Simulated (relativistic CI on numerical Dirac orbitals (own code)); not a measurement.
# Zn²⁺: one ion under different settings

Aim: see what numerical and physical settings do to the SCF, the total energy and the lowest levels of Zn²⁺.

The numbers are computed with relativistic CI on numerical Dirac orbitals (own code) version 3 (Dirac-Coulomb-Breit CI, KLI orbitals optimised for each configuration, model QED (radiative potential, 1s self-energy scaled to tabulated hydrogen-like ionisation energies), numerical settings as typed), except any that are marked as measured or tabulated.

## Step 1: The system

* ion: Zn²⁺ (Zn III)
* nuclear charge: 30
* electrons: 28
* isotope: A = 64

## Step 2: The usual input

Settings of the run:

```ini
atom Zn  Z=30  charge=2  electrons=28
nucleus A=64  rms_radius_fm=3.9283
hamiltonian dirac-coulomb  breit=on  qed=on  c_scale=1
orbitals kli  potential=per-configuration
slater_scale 1
correlation none
mixing on
grid step=0.0125 r_max=49.7
scf mixing=0.4 start=green max_iterations=150 tolerance=2e-08 node_fill=0.05
configurations
  [Ar] 3d10
  [Ar] 3d9 4s
  [Ar] 3d9 4p
  [Ar] 3d8 4s2
  [Ar] 3d9 4d
end
```

Run with:

```console
$ python run_levels.py task.json out
```

The settings of every run stand in task.json; they run in order.

From the run's result record (rounded, not every field):

```text
status: converged
levels [i, E_cm, J2, conf, term, w_term, w_jj]:
  - [0, 0, 0, "3d10", "1S", 0.9991, 0.9991]
  - [1, 66019.237, 6, "3d9 4s", "3D", 0.9996, 0.9996]
  - [2, 67288.377, 4, "3d9 4s", "3D", 0.9319, 0.6595]
  - [3, 68723.432, 2, "3d9 4s", "3D", 0.9996, 0.9996]
  - [4, 72488.781, 4, "3d9 4s", "1D", 0.9322, 0.6597]
  - [5, 122593.27, 4, "3d9 4p", "3P*", 0.9845, 0.5891]
  - [6, 124714.91, 2, "3d9 4p", "3P*", 0.9816, 0.4125]
  - [7, 125825.84, 6, "3d9 4p", "3F*", 0.7676, 0.8435]
  - [8, 125952.79, 0, "3d9 4p", "3P*", 1, 1]
  - [9, 126115.04, 8, "3d9 4p", "3F*", 1, 1]
  - [10, 127388.55, 4, "3d9 4p", "3F*", 0.9682, 0.7366]
  - [11, 129995.52, 6, "3d9 4p", "1F*", 0.728, 0.5384]
  - [12, 131017.01, 4, "3d9 4p", "1D*", 0.6184, 0.5259]
  - [13, 131532.95, 6, "3d9 4p", "3D*", 0.8575, 0.4838]
  - "... 16 more rows left out ..."
total_energy [Ha]: -1792.4275199
n_levels_all: 44
overlap: 2.69467e-12
scf_iterations: [12, 12, 12, 11, 12]
orbital_energies [Ha]: {"1s": -350.662, "2s": -43.5585, "2p1/2": -38.4738, "2p3/2": -37.5983, "3s": -5.91, "3p1/2": -4.29582, "3p3/2": -4.18546, "3d3/2": -1.51157, "3d5/2": -1.49834}
configurations [conf, odd, states, E_av_Ha, breit_Ha, qed_Ha]:
  - ["3d10", 0, 1, -1793.697831, 0.7602, 0.5111]
  - ["3d9 4s", 0, 20, -1793.388267, 0.7609, 0.5116]
  - ["3d9 4p", 1, 60, -1793.113086, 0.7608, 0.5112]
  - ["3d8 4s2", 0, 45, -1792.838616, 0.7616, 0.5121]
  - ["3d9 4d", 0, 100, -1792.791313, 0.7605, 0.5112]
scf_steps of the first configuration [iteration, E_Ha, residual, outer_eigenvalue_Ha]:
  - [1, -1779.156572, 2.17, -4.659]
  - [2, -1792.877824, 0.554, -2.213]
  - [3, -1793.558224, 0.115, -1.505]
  - [4, -1793.619512, 0.179, -1.683]
  - [5, -1793.697649, 0.0204, -1.517]
  - [6, -1793.697919, 0.00217, -1.501]
  - [7, -1793.697723, 0.00162, -1.497]
  - [8, -1793.697837, 0.000113, -1.498]
  - [9, -1793.697834, 5.91e-05, -1.498]
  - [10, -1793.697831, 9.74e-07, -1.498]
  - [11, -1793.697831, 2.59e-07, -1.498]
  - [12, -1793.697831, 1.21e-08, -1.498]
```

Run time: 0.25 s. Hardware: 1 thread, shared host.

## Step 3: Tolerance 1e-06, node fill 0.2

Settings: those of step 2 with these lines changed.

```diff
@@ -8,3 +8,3 @@
 grid step=0.0125 r_max=49.7
-scf mixing=0.4 start=green max_iterations=150 tolerance=2e-08 node_fill=0.05
+scf mixing=0.4 start=green max_iterations=150 tolerance=1e-06 node_fill=0.2
 configurations
```

Results of the run:

```text
status: converged
levels [i, E_cm, J2, conf, term, w_term]:
  - [0, 0, 0, "3d10", "1S", 0.9964]
  - [1, 66658.013, 6, "3d9 4s", "3D", 0.9996]
  - [2, 67952.559, 4, "3d9 4s", "3D", 0.9288]
  - [3, 69434.889, 2, "3d9 4s", "3D", 0.9996]
  - [4, 73186.322, 4, "3d9 4s", "1D", 0.9292]
  - [5, 123249.01, 4, "3d9 4p", "3P*", 0.9835]
  - [6, 125422.82, 2, "3d9 4p", "3P*", 0.9803]
  - [7, 126438.8, 6, "3d9 4p", "3F*", 0.7607]
  - "... 22 more rows left out ..."
total_energy [Ha]: -1792.4258263
n_levels_all: 44
overlap: 2.55582e-12
scf_iterations: [11, 11, 11, 11, 11]
orbital_energies [Ha]: {"1s": -350.183, "2s": -43.3932, "2p1/2": -38.2853, "2p3/2": -37.4131, "3s": -5.87013, "3p1/2": -4.25367, "3p3/2": -4.14389, "3d3/2": -1.47377, "3d5/2": -1.46078}
configurations [conf, odd, states, E_av_Ha, breit_Ha, qed_Ha]:
  - ["3d10", 0, 1, -1793.691357, 0.7585, 0.5109]
  - ["3d9 4s", 0, 20, -1793.381581, 0.7591, 0.5114]
  - ["3d9 4p", 1, 60, -1793.106535, 0.759, 0.511]
  - ["3d8 4s2", 0, 45, -1792.832295, 0.7598, 0.5119]
  - ["3d9 4d", 0, 100, -1792.785031, 0.7587, 0.511]
scf_steps of the first configuration [iteration, E_Ha, residual, outer_eigenvalue_Ha]:
  - [1, -1779.156572, 2.2, -4.659]
  - [2, -1792.960749, 0.562, -2.183]
  - [3, -1793.509938, 0.12, -1.469]
  - [4, -1793.645057, 0.186, -1.652]
  - [5, -1793.695284, 0.0237, -1.482]
  - [6, -1793.691691, 0.00174, -1.463]
  - [7, -1793.690882, 0.00188, -1.459]
  - [8, -1793.690871, 0.00194, -1.459]
  - [9, -1793.691372, 6.3e-05, -1.461]
  - [10, -1793.691357, 2.06e-06, -1.461]
  - [11, -1793.691357, 5.91e-07, -1.461]
```

Run time: 0.23 s. Hardware: 1 thread, shared host.

## Step 4: QED terms off

Settings of the run:

```ini
atom Zn  Z=30  charge=2  electrons=28
nucleus A=64  rms_radius_fm=3.9283
hamiltonian dirac-coulomb  breit=on  qed=off  c_scale=1
orbitals kli  potential=per-configuration
slater_scale 1
correlation none
mixing on
grid step=0.0125 r_max=49.7
scf mixing=0.4 start=green max_iterations=150 tolerance=2e-08 node_fill=0.05
configurations
  [Ar] 3d10
  [Ar] 3d9 4s
  [Ar] 3d9 4p
  [Ar] 3d8 4s2
  [Ar] 3d9 4d
end
```

Results of the run:

```text
status: converged
levels [i, E_cm, J2, conf, term, w_term]:
  - [0, 0, 0, "3d10", "1S", 0.9991]
  - [1, 65925.616, 6, "3d9 4s", "3D", 0.9996]
  - [2, 67191.214, 4, "3d9 4s", "3D", 0.9323]
  - [3, 68619.422, 2, "3d9 4s", "3D", 0.9996]
  - [4, 72388.279, 4, "3d9 4s", "1D", 0.9327]
  - [5, 122574.1, 4, "3d9 4p", "3P*", 0.9846]
  - [6, 124688.62, 2, "3d9 4p", "3P*", 0.9817]
  - [7, 125807.1, 6, "3d9 4p", "3F*", 0.7684]
  - "... 22 more rows left out ..."
total_energy [Ha]: -1792.9386401
n_levels_all: 44
overlap: 2.69467e-12
scf_iterations: [12, 12, 12, 11, 12]
orbital_energies [Ha]: {"1s": -350.662, "2s": -43.5585, "2p1/2": -38.4738, "2p3/2": -37.5983, "3s": -5.91, "3p1/2": -4.29582, "3p3/2": -4.18546, "3d3/2": -1.51157, "3d5/2": -1.49834}
configurations [conf, odd, states, E_av_Ha, breit_Ha, qed_Ha]:
  - ["3d10", 0, 1, -1793.697831, 0.7602, 0]
  - ["3d9 4s", 0, 20, -1793.388267, 0.7609, 0]
  - ["3d9 4p", 1, 60, -1793.113086, 0.7608, 0]
  - ["3d8 4s2", 0, 45, -1792.838616, 0.7616, 0]
  - ["3d9 4d", 0, 100, -1792.791313, 0.7605, 0]
scf_steps of the first configuration [iteration, E_Ha, residual, outer_eigenvalue_Ha]:
  - [1, -1779.156572, 2.17, -4.659]
  - [2, -1792.877824, 0.554, -2.213]
  - [3, -1793.558224, 0.115, -1.505]
  - [4, -1793.619512, 0.179, -1.683]
  - [5, -1793.697649, 0.0204, -1.517]
  - [6, -1793.697919, 0.00217, -1.501]
  - [7, -1793.697723, 0.00162, -1.497]
  - [8, -1793.697837, 0.000113, -1.498]
  - [9, -1793.697834, 5.91e-05, -1.498]
  - [10, -1793.697831, 9.74e-07, -1.498]
  - [11, -1793.697831, 2.59e-07, -1.498]
  - [12, -1793.697831, 1.21e-08, -1.498]
```

Run time: 0.21 s. Hardware: 1 thread, shared host.

## Step 5: Nuclear radius 3.5355, end of the grid 34.79

Settings of the run:

```ini
atom Zn  Z=30  charge=2  electrons=28
nucleus A=64  rms_radius_fm=3.5355
hamiltonian dirac-coulomb  breit=on  qed=on  c_scale=1
orbitals kli  potential=per-configuration
slater_scale 1
correlation none
mixing on
grid step=0.0125 r_max=34.79
scf mixing=0.4 start=green max_iterations=150 tolerance=2e-08 node_fill=0.05
configurations
  [Ar] 3d10
  [Ar] 3d9 4s
  [Ar] 3d9 4p
  [Ar] 3d8 4s2
  [Ar] 3d9 4d
end
```

Results of the run:

```text
status: converged
levels [i, E_cm, J2, conf, term, w_term]:
  - [0, 0, 0, "3d10", "1S", 0.9991]
  - [1, 66018.966, 6, "3d9 4s", "3D", 0.9996]
  - [2, 67288.106, 4, "3d9 4s", "3D", 0.9319]
  - [3, 68723.159, 2, "3d9 4s", "3D", 0.9996]
  - [4, 72488.522, 4, "3d9 4s", "1D", 0.9322]
  - [5, 122593.19, 4, "3d9 4p", "3P*", 0.9845]
  - [6, 124714.83, 2, "3d9 4p", "3P*", 0.9816]
  - [7, 125825.76, 6, "3d9 4p", "3F*", 0.7676]
  - "... 22 more rows left out ..."
total_energy [Ha]: -1792.4290826
n_levels_all: 44
overlap: 2.69411e-12
scf_iterations: [12, 12, 12, 11, 12]
orbital_energies [Ha]: {"1s": -350.663, "2s": -43.5585, "2p1/2": -38.4738, "2p3/2": -37.5983, "3s": -5.91001, "3p1/2": -4.29581, "3p3/2": -4.18545, "3d3/2": -1.51157, "3d5/2": -1.49834}
configurations [conf, odd, states, E_av_Ha, breit_Ha, qed_Ha]:
  - ["3d10", 0, 1, -1793.699403, 0.7602, 0.5111]
  - ["3d9 4s", 0, 20, -1793.38984, 0.7609, 0.5116]
  - ["3d9 4p", 1, 60, -1793.114659, 0.7608, 0.5112]
  - ["3d8 4s2", 0, 45, -1792.840191, 0.7616, 0.5121]
  - ["3d9 4d", 0, 100, -1792.792886, 0.7605, 0.5112]
scf_steps of the first configuration [iteration, E_Ha, residual, outer_eigenvalue_Ha]:
  - [1, -1779.158132, 2.17, -4.659]
  - [2, -1792.879395, 0.554, -2.213]
  - [3, -1793.559796, 0.115, -1.505]
  - [4, -1793.621084, 0.179, -1.683]
  - [5, -1793.699221, 0.0204, -1.517]
  - [6, -1793.699491, 0.00217, -1.501]
  - [7, -1793.699295, 0.00162, -1.497]
  - [8, -1793.699409, 0.000113, -1.498]
  - [9, -1793.699406, 5.91e-05, -1.498]
  - [10, -1793.699403, 9.74e-07, -1.498]
  - [11, -1793.699403, 2.59e-07, -1.498]
  - [12, -1793.699403, 1.21e-08, -1.498]
```

It took 0.22 s on 1 thread, shared host.

The changed nuclear radius is not that of the isotope named.

## Step 6: Start potential thomas-fermi

Settings of the run:

```ini
atom Zn  Z=30  charge=2  electrons=28
nucleus A=64  rms_radius_fm=3.9283
hamiltonian dirac-coulomb  breit=on  qed=on  c_scale=1
orbitals kli  potential=per-configuration
slater_scale 1
correlation none
mixing on
grid step=0.0125 r_max=49.7
scf mixing=0.4 start=thomas-fermi max_iterations=150 tolerance=2e-08 node_fill=0.05
configurations
  [Ar] 3d10
  [Ar] 3d9 4s
  [Ar] 3d9 4p
  [Ar] 3d8 4s2
  [Ar] 3d9 4d
end
```

Results of the run:

```text
status: converged
levels [i, E_cm, J2, conf, term, w_term]:
  - [0, 0, 0, "3d10", "1S", 0.9991]
  - [1, 66019.237, 6, "3d9 4s", "3D", 0.9996]
  - [2, 67288.377, 4, "3d9 4s", "3D", 0.9319]
  - [3, 68723.432, 2, "3d9 4s", "3D", 0.9996]
  - [4, 72488.781, 4, "3d9 4s", "1D", 0.9322]
  - [5, 122593.27, 4, "3d9 4p", "3P*", 0.9845]
  - [6, 124714.91, 2, "3d9 4p", "3P*", 0.9816]
  - [7, 125825.84, 6, "3d9 4p", "3F*", 0.7676]
  - "... 22 more rows left out ..."
total_energy [Ha]: -1792.4275199
n_levels_all: 44
overlap: 2.69548e-12
scf_iterations: [12, 11, 11, 11, 11]
orbital_energies [Ha]: {"1s": -350.662, "2s": -43.5585, "2p1/2": -38.4738, "2p3/2": -37.5983, "3s": -5.91, "3p1/2": -4.29582, "3p3/2": -4.18546, "3d3/2": -1.51157, "3d5/2": -1.49834}
configurations [conf, odd, states, E_av_Ha, breit_Ha, qed_Ha]:
  - ["3d10", 0, 1, -1793.697831, 0.7602, 0.5111]
  - ["3d9 4s", 0, 20, -1793.388267, 0.7609, 0.5116]
  - ["3d9 4p", 1, 60, -1793.113086, 0.7608, 0.5112]
  - ["3d8 4s2", 0, 45, -1792.838616, 0.7616, 0.5121]
  - ["3d9 4d", 0, 100, -1792.791313, 0.7605, 0.5112]
scf_steps of the first configuration [iteration, E_Ha, residual, outer_eigenvalue_Ha]:
  - [1, -1791.003246, 0.868, -0.8899]
  - [2, -1793.442916, 0.215, -1.621]
  - [3, -1793.661879, 0.127, -1.463]
  - [4, -1793.689487, 0.0426, -1.458]
  - [5, -1793.696938, 0.00983, -1.487]
  - [6, -1793.697754, 0.00088, -1.498]
  - [7, -1793.697864, 0.000657, -1.499]
  - [8, -1793.697829, 1.24e-05, -1.498]
  - [9, -1793.697829, 3.12e-05, -1.498]
  - [10, -1793.697831, 6.42e-07, -1.498]
  - [11, -1793.697831, 4.17e-08, -1.498]
  - [12, -1793.697831, 5.2e-10, -1.498]
```

It took 0.21 s on 1 thread, shared host.

## Step 7: Comparison

| setting | total energy less usual (Ha) | largest shift of a level among the lowest eight of both runs, same label and place (cm⁻¹) | SCF iterations | time | lowest level | kind of change |
| --- | --- | --- | --- | --- | --- | --- |
| usual | 0 | 0 | 59 | 0.25 s | 3d10 1S0 | - |
| tolerance 1e-06, node fill 0.2 | 0.00169 | 711 | 55 | 0.23 s | 3d10 1S0 | numerical |
| QED terms off | -0.511 | 104 | 59 | 0.21 s | 3d10 1S0 | model term |
| nuclear radius 3.5355, end of the grid 34.79 | -0.00156 | 0.273 | 59 | 0.22 s | 3d10 1S0 | unphysical constant |
| start potential thomas-fermi | 0 | 0 | 56 | 0.21 s | 3d10 1S0 | numerical |

## Step 8: Results

| quantity | value |
| --- | --- |
| lowest level, usual settings | 3d10 1S0 |
| total energy | -1792.4275 Ha |
| first excitation | 66019 cm⁻¹ |

What this shows: Among the runs whose levels can be followed, they move most under «tolerance 1e-06, node fill 0.2» (numerical), by up to 711 cm⁻¹. No visible change in the result comes from «start potential thomas-fermi». Only the listed configurations are in the model. Near neutrality, missing correlation can shift configurations against each other by thousands of cm⁻¹.
